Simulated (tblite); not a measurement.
# CH4STe (SMILES SC[TeH]) at GFN2-xTB

What is the electronic atomisation energy of CH4STe at GFN2-xTB? 

Program for the calculation: tblite 0.8.0.

18 further runs of the same task are left out: 18 set aside as unsound or not needed.

### Step 1. The molecule

CH4STe has 7 atoms, charge 0, and is taken as a singlet. SMILES: `SC[TeH]`. Geometry: optimised at GFN2-xTB. This is one conformer, not always the lowest.

Bond lengths: S1–C2 1.806 Å, C2–Te3 2.183 Å, S1–H4 1.332 Å, C2–H5 1.083 Å, C2–H6 1.084 Å, Te3–H7 1.645 Å. Angles: S1–C2–Te3 111.7°, S1–C2–H5 109.2°, S1–C2–H6 105.7°, Te3–C2–H5 110.5°, Te3–C2–H6 109.8°, C2–S1–H4 96.3°, C2–Te3–H7 91.2°, H5–C2–H6 109.8°.

### Step 2. The harmonic vibrations at GFN2-xTB

Input file start.xyz:

```xyz
7
start geometry
S     -1.660090    -0.670490     0.536560
C     -0.128313     0.268494     0.356180
Te     1.444005    -0.923394    -0.577075
H     -1.924962    -0.770466    -0.764620
H     -0.324216     1.160803    -0.226118
H      0.167863     0.543076     1.361683
H      2.425712     0.391967    -0.686609
```

Input file calc.py:

```python
import json
import numpy as np
from tblite.interface import Calculator
from tblite.interface import symbols_to_numbers
from ase.data import atomic_masses

symbols = list(map(str, np.loadtxt("start.xyz", skiprows=2, usecols=0, dtype=str, ndmin=1)))
numbers = np.array(symbols_to_numbers(symbols))
positions = np.loadtxt("start.xyz", skiprows=2, usecols=(1, 2, 3), ndmin=2) / 0.52917721

tb = Calculator("GFN2-xTB", numbers, positions, charge=0, uhf=0)
tb.set("verbosity", 0)
tb.set("accuracy", 0.01)
res = tb.singlepoint()
h = 0.005  # bohr
n = positions.size
H, D = np.zeros((n, n)), np.zeros((n, 3))
for a in range(n):
    g, d = [], []
    for sign in (1, -1):
        x = positions.ravel().copy()
        x[a] += sign * h
        tb.update(x.reshape(-1, 3))
        y = tb.singlepoint()
        g.append(y.get('gradient').ravel())
        d.append(y.get('dipole'))
    H[a], D[a] = (g[0] - g[1]) / (2 * h), (d[0] - d[1]) / (2 * h)
mass = np.repeat(atomic_masses[numbers], 3)
H = (H + H.T) / 2 / np.sqrt(np.outer(mass, mass))
# project out translations and rotations
com = positions - atomic_masses[numbers] @ positions / atomic_masses[numbers].sum()
T = [np.tile(v, len(numbers)) for v in np.eye(3)] + [np.cross(com, v).ravel() for v in np.eye(3)]
U, sv, _ = np.linalg.svd((np.array(T) * np.sqrt(mass)).T)
Q = U[:, (sv > 1e-3 * sv.max()).sum():]
w, V = np.linalg.eigh(Q.T @ H @ Q)
freq = np.sign(w) * np.sqrt(np.abs(w)) * 5140.487
inten = (((Q @ V).T / np.sqrt(mass)) @ D) ** 2
inten = inten.sum(axis=1) * 974.88
print(f"E = {res.get('energy'):.8f} Eh, max gradient {np.abs(res.get('gradient')).max():.2e} Eh/bohr")
print("mode   frequency/cm^-1   IR/(km/mol)")
for i, (v, s) in enumerate(zip(freq, inten), 1):
    print(f"{i:4d} {v:14.2f} {s:14.3f}")
zpe = freq[freq > 0].sum() / 2 / 219474.63
print(f"imaginary modes: {(freq < -10).sum()}, zero-point energy {zpe:.6f} Eh = {zpe * 2625.4996:.4f} kJ/mol")
out = {k: np.asarray(res.get(k)).tolist() for k in ("energy", "gradient", "charges", "dipole", "orbital-energies", "orbital-occupations")}
out.update(symbols=symbols, positions=(positions * 0.529177210903).tolist(), frequencies=freq.tolist(), intensities=inten.tolist(), zpe=zpe)
json.dump(out, open("results.json", "w"))
```

The run is started by

```bash
$ python calc.py
```

What it wrote:

```text
E = -10.48409448 Eh, max gradient 1.75e-05 Eh/bohr
mode   frequency/cm^-1   IR/(km/mol)
   1          98.36          0.983
   2         147.60          0.671
   3         233.14         49.752
   4         512.63          6.414
   5         615.18         34.241
   6         699.78          3.447
   7         754.31         14.564
   8         873.03         23.390
   9        1089.07         24.645
  10        1150.55         51.625
  11        1414.23          6.057
  12        1939.53        565.369
  13        2426.22        131.467
  14        3020.55         15.547
  15        3041.39          9.481
imaginary modes: 0, zero-point energy 0.041042 Eh = 107.7570 kJ/mol
```

Run time: 0.53 s. Hardware: 1 thread of Intel Xeon at 2.70GHz, shared host.

### Step 3. The C atom: the energy at GFN2-xTB

Input file run.py:

```python
import json
import numpy as np
from ase import Atoms
from ase.units import Bohr
from tblite.ase import TBLite
from ase.units import kcal, mol as mol_
from ase.units import Debye

atoms = Atoms(["C"], positions=Bohr * np.array([
    [0.000000, 0.000000, 0.000000],
]))
start = atoms.get_positions()

atoms.calc = TBLite(
    method="GFN2-xTB",
    multiplicity=3,
    accuracy=0.1,
    spin_polarization=1.0,
    verbosity=0,
)
print(f"E: {atoms.get_potential_energy() / (kcal / mol_):.6f} kcal/mol")
print(f"Dipole: {np.linalg.norm(atoms.get_dipole_moment()) / Debye:.4f} D")
print("Charges:", np.round(atoms.get_charges(), 4))
json.dump(dict(energy=atoms.get_potential_energy(), forces=atoms.get_forces().tolist(), dipole=atoms.get_dipole_moment().tolist(), charges=atoms.get_charges().tolist(),
               symbols=atoms.get_chemical_symbols(), start=start.tolist(), final=atoms.positions.tolist()), open("results.json", "w"))
```

Run the same way, it converges to -1.83865 Eh (log not shown).

### Step 4. The H atom: the energy at GFN2-xTB

Input file geom.xyz:

```xyz
1

H      0.000000     0.000000     0.000000
```

Input file script.py:

```python
import json
import numpy as np
from tblite.interface import Calculator
from tblite.interface import symbols_to_numbers

symbols = list(map(str, np.loadtxt("geom.xyz", skiprows=2, usecols=0, dtype=str, ndmin=1)))
numbers = np.array(symbols_to_numbers(symbols))
positions = np.loadtxt("geom.xyz", skiprows=2, usecols=(1, 2, 3), ndmin=2) / 0.5291772

calculator = Calculator("GFN2-xTB", numbers, positions, charge=0, uhf=1)
calculator.set("verbosity", 0)
calculator.set("accuracy", 0.1)
calculator.add("spin-polarization", 1.0)
result = calculator.singlepoint()

print(f"Energy: {result.get('energy') * 627.5095:.8f} kcal/mol")
eps = np.atleast_2d(result.get("orbital-energies")) * 27.211386
occ = np.atleast_2d(result.get("orbital-occupations"))
filled = occ.sum(axis=0) if eps.shape[0] == 1 else occ[0]
homo = np.nonzero(filled > 0.5)[0].max()
print(f"HOMO {eps[0, homo]:.4f} eV")
if homo + 1 < eps.shape[1]:
    print(f"LUMO {eps[0, homo + 1]:.4f} eV, gap {eps[0, homo + 1] - eps[0, homo]:.4f} eV")
mu = result.get("dipole") * 2.541746
print(f"Dipole moment: {np.linalg.norm(mu):.4f} D, components " + " ".join(f"{c:.4f}" for c in mu))
q = result.get("charges")
print("Charges:", " ".join(f"{s}{i + 1}={c:+.4f}" for i, (s, c) in enumerate(zip(symbols, q))))
out = {k: np.asarray(result.get(k)).tolist() for k in ("energy", "gradient", "charges", "dipole", "orbital-energies", "orbital-occupations")}
out.update(symbols=symbols, positions=(positions * 0.529177210903).tolist())
json.dump(out, open("results.json", "w"))
```

The run is started by

```bash
$ python script.py
```

What it wrote:

```text
Energy: -269.38685642 kcal/mol
HOMO -12.6562 eV
Dipole moment: 0.0000 D, components 0.0000 0.0000 0.0000
Charges: H1=+0.0000
```

Wall time 0.21 s (1 thread of Intel Xeon at 2.70GHz, shared host).

### Step 5. The S atom: the energy at GFN2-xTB

Input file calc.py:

```python
import json
import numpy as np
from tblite.interface import Calculator

symbols = ["S"]
numbers = np.array([16])
positions = np.array([  # bohr
    [0.000000, 0.000000, 0.000000],
])

xtb = Calculator("GFN2-xTB", numbers, positions, charge=0, uhf=2)
xtb.set("accuracy", 0.1)
xtb.add("spin-polarization", 1.0)
wfn = xtb.singlepoint()

print(f"Energy: {wfn.get('energy') * 627.5095:.8f} kcal/mol")
eps = np.atleast_2d(wfn.get("orbital-energies")) * 27.211386
occ = np.atleast_2d(wfn.get("orbital-occupations"))
filled = occ.sum(axis=0) if eps.shape[0] == 1 else occ[0]
homo = np.nonzero(filled > 0.5)[0].max()
print(f"HOMO {eps[0, homo]:.4f} eV")
if homo + 1 < eps.shape[1]:
    print(f"LUMO {eps[0, homo + 1]:.4f} eV, gap {eps[0, homo + 1] - eps[0, homo]:.4f} eV")
mu = wfn.get("dipole") * 2.541746
print(f"dipole: {np.linalg.norm(mu):.4f} D, components " + " ".join(f"{c:.4f}" for c in mu))
q = wfn.get("charges")
print("Charges:", " ".join(f"{s}{i + 1}={c:+.4f}" for i, (s, c) in enumerate(zip(symbols, q))))
out = {k: np.asarray(wfn.get(k)).tolist() for k in ("energy", "gradient", "charges", "dipole", "orbital-energies", "orbital-occupations")}
out.update(symbols=symbols, positions=(positions * 0.529177210903).tolist())
json.dump(out, open("results.json", "w"))
```

The run is started by

```bash
$ python calc.py
```

What it wrote:

```text
------------------------------------------------------------
  cycle        total energy    energy error   density error
------------------------------------------------------------
      1     -3.177456870402  -3.1774569E+00   4.0824829E-01
      2     -3.177456870402   0.0000000E+00   2.4494897E-01
      3     -3.177456870402   0.0000000E+00   1.4695469E-05
      4     -3.177456870402   0.0000000E+00   4.5687263E-14
------------------------------------------------------------

 total:                                   0.001 sec
Energy: -1993.88437202 kcal/mol
HOMO -12.2212 eV
LUMO -1.0829 eV, gap 11.1384 eV
dipole: 0.0000 D, components 0.0000 0.0000 0.0000
Charges: S1=-0.0000
```

Run time: 0.18 s. Hardware: 1 thread of Intel Xeon at 2.70GHz, shared host.

### Step 6. The Te atom: a single-point energy at GFN2-xTB

Input file xtb_job.py:

```python
import json
import numpy as np
from tblite.interface import Calculator

symbols = ["Te"]
numbers = np.array([52])
positions = np.array([
    [0.000000, 0.000000, 0.000000],
]) / 0.529177210903  # angstrom to bohr

xtb = Calculator("GFN2-xTB", numbers, positions, charge=0, uhf=2)
xtb.set("verbosity", 0)
xtb.set("accuracy", 0.1)
xtb.add("spin-polarization", 1.0)
wfn = xtb.singlepoint()

print(f"E(total): {wfn.get('energy') * 27.211386:.8f} eV")
eps = np.atleast_2d(wfn.get("orbital-energies")) * 27.211386
occ = np.atleast_2d(wfn.get("orbital-occupations"))
filled = occ.sum(axis=0) if eps.shape[0] == 1 else occ[0]
homo = np.nonzero(filled > 0.5)[0].max()
print("  MO   occupation   energy/eV")
for i in range(max(0, homo - 4), min(eps.shape[1], homo + 5)):
    print(f"{i + 1:4d} {filled[i]:10.4f} {eps[0, i]:12.4f}")
mu = wfn.get("dipole") * 2.541746
print(f"Dipole moment: {np.linalg.norm(mu):.4f} D, components " + " ".join(f"{c:.4f}" for c in mu))
q = wfn.get("charges")
print("Charges:", " ".join(f"{s}{i + 1}={c:+.4f}" for i, (s, c) in enumerate(zip(symbols, q))))
out = {k: np.asarray(wfn.get(k)).tolist() for k in ("energy", "gradient", "charges", "dipole", "orbital-energies", "orbital-occupations")}
out.update(symbols=symbols, positions=(positions * 0.529177210903).tolist())
json.dump(out, open("results.json", "w"))
```

Run the same way, it converges to -3.03043 Eh (log not shown).

### Step 7. Results

At GFN2-xTB:

| quantity | value |
| --- | --- |
| molecule: total energy | -10.48409 Eh |
| molecule: dipole moment | 1.73 D |
| molecule: HOMO energy | -10.14 eV |
| molecule: LUMO energy | -6.23 eV |
| molecule: HOMO–LUMO gap | 3.91 eV |
| molecule: largest force on an atom | 0.001 eV/Å |
| molecule: lowest harmonic wavenumber | 98 cm⁻¹ |
| molecule: highest harmonic wavenumber | 3041 cm⁻¹ |
| molecule: zero-point energy | 107.8 kJ/mol |
| C atom: total energy | -1.83865 Eh |
| C atom: dipole moment | 0.00 D |
| C atom: largest force on an atom | 0.000 eV/Å |
| H atom: total energy | -0.42930 Eh |
| H atom: dipole moment | 0.00 D |
| H atom: HOMO energy (as the program lists it) | -12.66 eV |
| H atom: largest force on an atom | 0.000 eV/Å |
| S atom: total energy | -3.17746 Eh |
| S atom: dipole moment | 0.00 D |
| S atom: HOMO energy (as the program lists it) | -12.22 eV |
| S atom: LUMO energy (as the program lists it) | -1.08 eV |
| S atom: largest force on an atom | 0.000 eV/Å |
| Te atom: total energy | -3.03043 Eh |
| Te atom: dipole moment | 0.00 D |
| Te atom: HOMO energy (as the program lists it) | -10.11 eV |
| Te atom: LUMO energy (as the program lists it) | 0.53 eV |
| Te atom: largest force on an atom | 0.000 eV/Å |
| electronic atomisation energy | 19.603 eV |

In words: Taking the molecule apart into free atoms costs 19.60 eV (1891 kJ/mol), before zero-point energy and without spin-orbit coupling. Tight-binding and semi-empirical models aren't fitted to free atoms, so this value can be far from the true one. All 15 modes (molecule) are real, so the shape is a minimum at this level.
